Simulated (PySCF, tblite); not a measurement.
# C₈H₁₄O₄: Lewis adducts

Aim: compute the Lewis adducts of C₈H₁₄O₄ (`CCCOC(=O)C(=O)OCCC`).

Programs: tblite 0.8.0 and PySCF 2.14.0, with routines of our own; each step states its level. All values are computed. Atoms count from 0.

## 1. The starting structure

26 atoms, charge 0, multiplicity 1; geometry from: start built from the parent or by distance geometry.

## 2. Relaxing the molecule with GFN2-xTB

Job settings and geometry (Å):

```
{"job": {"kind": "relax", "xc": "GFN2-xTB", "basis": "xTB"}, "charge": 0, "multiplicity": 1}
C     -5.265000     0.578700    -0.069000
C     -3.869300     0.534700    -0.612900
C     -2.874900    -0.039000     0.451300
O     -1.584400    -0.036200    -0.150600
C     -0.621300    -0.530800     0.702300
O     -0.781600    -0.925100     1.824800
C      0.749400    -0.494100    -0.049300
O      0.910200    -0.095800    -1.176600
O      1.721100    -0.977400     0.785500
C      3.029700    -1.011500     0.247700
C      3.725900     0.326800     0.456900
C      5.153200     0.309100    -0.049100
H     -5.963500     0.990600    -0.811800
H     -5.339100     1.226500     0.810500
H     -5.646900    -0.395700     0.211100
H     -3.828000    -0.089500    -1.474400
H     -3.531400     1.534000    -0.891800
H     -2.892800     0.594100     1.337100
H     -3.187000    -1.044900     0.734700
H      3.585800    -1.799300     0.782100
H      3.015300    -1.276000    -0.812800
H      3.720000     0.580900     1.531700
H      3.183100     1.145600    -0.011600
H      5.740600    -0.462800     0.458500
H      5.191800     0.118700    -1.120600
H      5.616700     1.283500     0.131800
```

Launch:

```bash
$ OMP_NUM_THREADS=1 python redox_run.py task.json out
```

The driver reads the jobs from task.json and runs them one after another.

The log of the run:

```text
step      E/eV     max force
  0   -1103.10286    2.477
  1   -1103.29330    0.844
  2   -1103.30974    0.747
  3   -1103.31915    0.267
  4   -1103.32433    0.226
  5   -1103.32942    0.162
  6   -1103.33142    0.104
  7   -1103.33252    0.097
  8   -1103.33336    0.132
  9   -1103.33399    0.064
 10   -1103.33444    0.043
 11   -1103.33471    0.042
 12   -1103.33520    0.062
 13   -1103.33558    0.056
 14   -1103.33586    0.030
 15   -1103.33603    0.027
 16   -1103.33618    0.027
 17   -1103.33631    0.027
 18   -1103.33641    0.022
 19   -1103.33650    0.020
 20   -1103.33658    0.019
 21   -1103.33666    0.020
 22   -1103.33672    0.014
 23   -1103.33676    0.013
 24   -1103.33680    0.011
 25   -1103.33683    0.014
 26   -1103.33686    0.012
 27   -1103.33688    0.012
 28   -1103.33691    0.012
 29   -1103.33694    0.013
 30   -1103.33696    0.013
 31   -1103.33699    0.011
 32   -1103.33702    0.011
 33   -1103.33705    0.013
 34   -1103.33708    0.013
 35   -1103.33711    0.016
 36   -1103.33715    0.015
 37   -1103.33718    0.012
 38   -1103.33720    0.010
 39   -1103.33722    0.010
 40   -1103.33724    0.012
 41   -1103.33727    0.019
 42   -1103.33732    0.020
 43   -1103.33736    0.013
 44   -1103.33740    0.013
 45   -1103.33744    0.013
 46   -1103.33748    0.018
 47   -1103.33752    0.018
 48   -1103.33756    0.013
 49   -1103.33759    0.009
```

Along the way: (not every step is listed)

```csv
step,energy from step 0 (eV),largest force (eV/Å)
0,0.0000,2.4769
1,-0.1904,0.8438
2,-0.2069,0.7470
3,-0.2163,0.2670
4,-0.2215,0.2264
5,-0.2266,0.1616
6,-0.2286,0.1042
7,-0.2297,0.0973
8,-0.2305,0.1315
11,-0.2319,0.0424
14,-0.2330,0.0300
17,-0.2334,0.0272
20,-0.2337,0.0193
23,-0.2339,0.0126
26,-0.2340,0.0119
29,-0.2341,0.0132
32,-0.2342,0.0110
35,-0.2342,0.0155
38,-0.2343,0.0100
41,-0.2344,0.0188
44,-0.2345,0.0126
45,-0.2346,0.0127
46,-0.2346,0.0184
47,-0.2347,0.0185
48,-0.2347,0.0126
49,-0.2347,0.0093
```

Distances of close pairs at the start and the end, largest changes first:

```csv
bond,before (Å),after (Å),change (Å)
O3–C4,1.378,1.320,-0.059
C6–O8,1.369,1.320,-0.049
C1–C2,1.565,1.521,-0.044
C1–H15,1.065,1.091,+0.026
C0–C1,1.499,1.523,+0.024
C4–C6,1.564,1.543,-0.021
O8–C9,1.415,1.430,+0.015
C0–H12,1.100,1.087,-0.013
```

The next job starts from the end point, and lists it.

## 3. Infrared spectrum with GFN2-xTB

Job settings and geometry (Å):

```
{"job": {"kind": "ir", "xc": "GFN2-xTB", "basis": "xTB"}, "charge": 0, "multiplicity": 1}
C     -5.266582     0.589924    -0.076371
C     -3.836711     0.523747    -0.596661
C     -2.895829    -0.039725     0.457731
O     -1.572559    -0.073812    -0.086502
C     -0.617326    -0.526807     0.703100
O     -0.765534    -0.913079     1.831899
C      0.741898    -0.485525    -0.026215
O      0.886956    -0.064319    -1.142748
O      1.689769    -0.981313     0.747754
C      3.021223    -0.989654     0.225215
C      3.717439     0.349862     0.454368
C      5.158287     0.305534    -0.036719
H     -5.926520     0.992384    -0.840009
H     -5.325611     1.229753     0.800831
H     -5.619785    -0.401124     0.198468
H     -3.787348    -0.108406    -1.484001
H     -3.491916     1.519424    -0.877896
H     -2.890896     0.581166     1.360940
H     -3.185830    -1.055829     0.748600
H      3.533080    -1.792470     0.759344
H      2.981621    -1.215083    -0.845734
H      3.688097     0.583760     1.520254
H      3.168706     1.127528    -0.080359
H      5.721070    -0.463253     0.487728
H      5.190050     0.089274    -1.101815
H      5.642159     1.263272     0.134255
```

The log of the run:

```text
mode    cm-1     km/mol
  1     -19.4      4.73
  2      -8.0      0.40
  3      38.2      0.83
  4      48.2      0.49
  5      66.0      0.34
  6      73.2      0.08
  7      86.0      0.71
  8     173.5      0.38
  9     181.8      2.47
 10     226.5      0.07
 11     226.6      0.25
 12     248.7      0.81
 13     286.6      6.54
 14     299.4      0.57
 15     311.2     19.41
 16     417.7      4.11
 17     466.8     12.02
 18     519.3     44.53
 19     542.3     11.36
 20     740.5     34.64
 21     760.8      0.11
 22     785.1      5.27
 23     791.8     14.07
 24     868.4      0.49
 25     892.7      2.80
 26     918.1      4.56
 27     926.2      8.91
 28     947.8     10.19
 29    1002.0     40.91
 30    1036.0      2.12
 31    1092.1      0.17
 32    1094.9      4.72
 33    1122.5      3.52
 34    1138.2     21.11
 35    1144.9      4.55
 36    1151.6    161.68
 37    1184.3    373.53
 38    1217.7     22.57
 39    1222.2      3.93
 40    1239.3     10.65
 41    1255.3      0.33
 42    1269.3     10.40
 43    1290.0      5.73
 44    1293.0      5.00
 45    1348.5      0.81
 46    1352.3      1.37
 47    1414.3      2.03
 48    1415.1      2.24
 49    1434.8      1.92
 50    1467.2      1.71
 51    1485.9      0.53
 52    1490.6      0.74
 53    1498.8      5.10
 54    1498.8      4.07
 55    1500.6      3.30
 56    1501.9      3.67
 57    1770.0      6.03
 58    1774.2    747.02
 59    2920.4     18.44
 60    2941.5     17.63
 61    2941.8     12.40
 62    2979.5      4.16
 63    2990.5     26.46
 64    2997.0     19.36
 65    2998.3     22.90
 66    3008.0     16.71
 67    3038.7     43.32
 68    3040.0     45.56
 69    3043.4     32.35
 70    3043.6     37.45
 71    3051.7     26.92
 72    3052.0     23.72
ZPE 559.992  H(298)-E 600.933  G(298)-E 451.014 kJ/mol  S 502.83 J/(mol K)
```

Which atoms move in the most intense modes:

```csv
cm⁻¹,km/mol,atoms
519,44.5,"C4 24 %, C6 19 %, O8 18 %, O5 13 %"
1002,40.9,"C9 26 %, C2 18 %, O8 14 %, O3 13 %"
1152,161.7,"C6 16 %, C9 16 %, H19 15 %, O8 10 %"
1184,373.5,"O8 20 %, O3 16 %, C4 14 %, C6 12 %"
1774,747.0,"C6 35 %, C4 26 %, O7 21 %, O5 16 %"
3039,43.3,H23 81 %
3040,45.6,"H14 51 %, H13 37 %"
3044,37.5,H24 80 %
```

## 4. Optimising the geometry at PBE0-D3(BJ)/ma-def2-SVP

The job, as its differences from that of step 3:

```diff
@@ -1,2 +1,2 @@
-{"job": {"kind": "ir", "xc": "GFN2-xTB", "basis": "xTB"}, "charge": 0, "multiplicity": 1}
+{"job": {"xc": "PBE0", "basis": "ma-def2-SVP", "d3": "d3bj", "grid": 1, "kind": "geom"}, "charge": 0, "multiplicity": 1}
 C     -5.266582     0.589924    -0.076371
```

The log of the run:

```text
step   0  E = -613.09115801  max force = 0.013367
step   1  E = -613.09228893  max force = 0.002482
step   2  E = -613.09235442  max force = 0.002913
step   3  E = -613.09238887  max force = 0.003910
step   4  E = -613.09250653  max force = 0.001132
step   5  E = -613.09259795  max force = 0.001282
step   6  E = -613.09261216  max force = 0.004015
step   7  E = -613.09265628  max force = 0.001589
step   8  E = -613.09268056  max force = 0.000652
step   9  E = -613.09265885  max force = 0.000326
step  10  E = -613.09267401  max force = 0.000288
step  11  E = -613.09267110  max force = 0.000200
step  12  E = -613.09266965  max force = 0.000194
step  13  E = -613.09266899  max force = 0.000170
optimisation converged
```

Wall time 18 min (1 thread of Arm Neoverse N1, shared host); peak memory 1.6 GiB.

Along the way:

```csv
step,energy from step 0 (eV),largest force component (eV/Å)
0,0.0000,0.6874
1,-0.0308,0.1276
2,-0.0326,0.1498
3,-0.0335,0.2011
4,-0.0367,0.0582
5,-0.0392,0.0659
6,-0.0396,0.2065
7,-0.0408,0.0817
8,-0.0414,0.0335
9,-0.0408,0.0168
10,-0.0413,0.0148
11,-0.0412,0.0103
12,-0.0411,0.0100
13,-0.0411,0.0087
```

Close pairs (by a distance rule), those that changed most:

```csv
bond,before (Å),after (Å),change (Å)
C11–H23,1.088,1.102,+0.014
C0–H13,1.087,1.102,+0.014
C0–H14,1.087,1.102,+0.014
C11–H24,1.087,1.102,+0.014
C11–H25,1.087,1.100,+0.013
C0–H12,1.087,1.100,+0.013
C1–H15,1.091,1.102,+0.012
C1–H16,1.091,1.102,+0.011
```

The final coordinates are the input of the step that follows.

```csv
at the end point,value
point group (found at 0.08 Å tolerance),C1
"rotational constants (GHz, main isotopes)","3.371, 0.304, 0.289"
dipole moment (D),0.45
```

## 5. Single point (C₈H₁₄O₄): wB97X-D3(BJ)/ma-def2-SVP

Geometry: PBE0-D3(BJ)/ma-def2-SVP.

Job settings and geometry (Å):

```
{"job": {"kind": "sp", "xc": "wB97X", "basis": "ma-def2-SVP", "d3": "d3bj", "grid": 2}, "charge": 0, "multiplicity": 1}
C     -5.312183     0.434285    -0.094472
C     -3.881870     0.376227    -0.607356
C     -2.896427     0.083122     0.499149
O     -1.584110     0.049451    -0.064232
C     -0.597366    -0.280382     0.748210
O     -0.707301    -0.550977     1.912743
C      0.742994    -0.253767    -0.005073
O      0.907873     0.306746    -1.054142
O      1.659261    -0.920785     0.673145
C      2.978088    -0.964805     0.123267
C      3.781788     0.267126     0.488546
C      5.207375     0.182930    -0.033752
H     -6.015296     0.649566    -0.912084
H     -5.438728     1.221262     0.665922
H     -5.618484    -0.520442     0.361926
H     -3.784009    -0.400547    -1.383274
H     -3.605539     1.329627    -1.086139
H     -2.923182     0.854480     1.287085
H     -3.100666    -0.884627     0.986678
H      3.427835    -1.872367     0.549740
H      2.906717    -1.078743    -0.969992
H      3.779486     0.377344     1.585282
H      3.280206     1.155862     0.073872
H      5.739546    -0.689762     0.377651
H      5.229416     0.100538    -1.131957
H      5.781959     1.079425     0.240982
```

The log of the run:

```text
coarse grid: 21712 points
cycle   1  E = -613.5470244581  dE =  2.280e+00  |g| = 1.257e+00  |ddm| = 6.571e+00
cycle   2  E = -613.3696049571  dE =  1.774e-01  |g| = 1.694e+00  |ddm| = 5.050e+00
cycle   3  E = -613.8682519897  dE = -4.986e-01  |g| = 1.591e-01  |ddm| = 2.941e+00
cycle   4  E = -613.8719436522  dE = -3.692e-03  |g| = 8.955e-02  |ddm| = 3.546e-01
cycle   5  E = -613.8734108151  dE = -1.467e-03  |g| = 1.396e-02  |ddm| = 1.318e-01
cycle   6  E = -613.8734652380  dE = -5.442e-05  |g| = 5.205e-03  |ddm| = 3.515e-02
cycle   7  E = -613.8734741220  dE = -8.884e-06  |g| = 1.495e-03  |ddm| = 1.685e-02
final grid: 209704 points
cycle   8  E = -613.9870086523  dE = -4.380e-05  |g| = 9.501e-03  |ddm| = 1.062e-01
cycle   9  E = -613.9870065493  dE =  2.103e-06  |g| = 1.053e-02  |ddm| = 2.259e-02
cycle  10  E = -613.9870253548  dE = -1.881e-05  |g| = 7.145e-04  |ddm| = 1.487e-02
cycle  11  E = -613.9870254469  dE = -9.213e-08  |g| = 3.999e-04  |ddm| = 1.415e-03
cycle  12  E = -613.9870254774  dE = -3.050e-08  |g| = 1.219e-04  |ddm| = 1.074e-03
cycle  13  E = -613.9870254814  dE = -3.924e-09  |g| = 2.909e-05  |ddm| = 2.426e-04
converged SCF energy = -613.9870254814
```

Run time: 87 s. Hardware: 1 thread of Arm Neoverse N1, shared host; peak memory 1.5 GiB.

Orbitals, density, ELF and potential are computed afterwards from the orbital file.

Frontier orbitals at wB97X/ma-def2-SVP, with the share of their density that lies nearest to each atom:

```csv
orbital,energy (eV),lies on
HOMO,-10.45,"O5, O7 about 37 % each"
LUMO,0.66,"C4, C6 about 25 % each; O5, O7 about 17 % each; O3, O8 about 7 % each"
```

ELF in a plane through or near 11 of the atoms.

Ten even steps from ' ' (0.00) to '@' (1.00):
```
                                                        
                                                        
                                                        
                                                        
        ..##++        ::----..        ..                
        **@@@@::      **##**==      ..==::    ##==      
        %%@@@@::    ..%%%%%%++  ..  ..**==  ++@@@@::    
        **@@@@..      %%++%%--::**  ..**++::%%@@@@==    
        ==****::::::  ==%%**  ##@@------::%%##@@@@::    
      --%%%%++==%%**..::..----##--****%%++%%::##--      
      %%@@@@====@@++++##..####%%**##--##--**%%##        
      %%@@@@..::##==##==**%%--==++==++**  ++@@@@..      
      ==@@##    ::..**%%==..****  **@@@@  ::@@@@::      
        ::          ==%%::::####----@@@@    %%##        
                    ::++  ++%%%%++  %%%%    ..          
                          ++####++  ..::                
                          ::==--::                      
                                                        
                                                        
                                                        
```
The map spans 17.3 Å across and 8.9 Å up, centred on the molecule. Atoms in the plane (x, y in Å): C1 (3.9, 0.7), O3 (1.6, 0.1), C4 (0.6, -0.7), C6 (-0.8, 0.0), O7 (-0.9, 1.2), O8 (-1.7, -0.8), H12 (6.1, 1.0), H14 (5.6, -0.7), H18 (3.0, -1.3), H23 (-5.8, -0.3), H24 (-5.2, 1.4).

log10 of the density (e/Å³) in the same plane.

Ten even steps from '0' (-4.0) to '9' (1.5):
```
0000000000000000000000000000
0000000000000000000000000000
0000000000000000000000000000
0000122100123220012221110000
0001333211244431123332221100
0002455322356542234544343200
0013566433468754434665554200
0013576544479755545776665310
0024677666568756766787775310
0024676676667767977777765310
0024776677777777877766764200
0024665677787777777756764200
0013444455786677567644553100
0012333444565577556643442100
0001122333454577545432321000
0000001122333566533321110000
0000000011112444422110000000
0000000000001233210000000000
0000000000000011000000000000
0000000000000000000000000000
```
The map spans 17.3 Å across and 8.9 Å up, centred on the molecule. Atoms in the plane (x, y in Å): C1 (3.9, 0.7), O3 (1.6, 0.1), C4 (0.6, -0.7), C6 (-0.8, 0.0), O7 (-0.9, 1.2), O8 (-1.7, -0.8), H12 (6.1, 1.0), H14 (5.6, -0.7), H18 (3.0, -1.3), H23 (-5.8, -0.3), H24 (-5.2, 1.4).

On the surface of density 0.002 e/bohr³ the electrostatic potential runs from -1.71 V near O5 to 1.12 V near C6.

[end of part 1 of 3]
